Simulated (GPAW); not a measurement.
MgO2:

```
Mg O
1.0
     1.60476    0.92651    3.49398
    -1.60476    0.92651    3.49398
     0.00000   -1.85302    3.49398
Mg O
1 2
Direct
  0.00000 0.00000 0.00000
  0.57121 0.57121 0.57121
  0.42879 0.42879 0.42879
```

The cell comes from a database or a generator and needn't be the stable form of this composition.

| Item | Value |
| --- | --- |
| Program | GPAW 26.7.0 |
| Task | single point |
| Functional | PBEsol |
| Potentials or basis | PAW data sets generated in the run's folder for this functional |
| Cutoff | 800 eV |
| Basis | pw |
| k mesh | 10 × 10 × 10 |
| Occupations | fermi-dirac, width 0.05 eV |
| Spin | no spin polarisation |

On this cell: pressure -4.5 GPa; largest force 0.326 eV/Å; band gap on the k mesh 2.26 eV, direct.

The same run follows on a disturbed copy (atoms moved at random, drawn with an rms of 0.05 Å):

```xyz
3
Lattice="1.6048 0.9265 3.4940 -1.6048 0.9265 3.4940 0.0000 -1.8530 3.4940" Properties=species:S:1:pos:R:3 pbc="T T T"
Mg    0.0231    0.0136    0.0153
O     0.0130    0.0371    5.9934
O     0.0080   -0.0158    4.5147
```

Problem. What does the disturbed cell give?

Solution. The energy moves by +0.8 meV/atom; pressure -4.2 GPa; largest force 0.171 eV/Å; band gap on the k mesh 2.29 eV, direct.

Forces on the atoms (eV/Å):
```
Mg  -0.085 -0.025 -0.017
O    0.031 -0.136  0.001
O    0.054  0.161  0.017
```

Stress tensor (GPa, compression positive):
```
-4.79 -0.09  0.04
-0.09 -2.84  0.66
 0.04  0.66 -4.90
```

A k mesh can miss the band edges.

Of two timed runs behind this (PBEsol single point; inputs of 3 atoms), the shorter needed 82 s of wall time and the longer 5.7 min, on one thread of Arm Neoverse V2. The hosts were shared, so the times are rough.
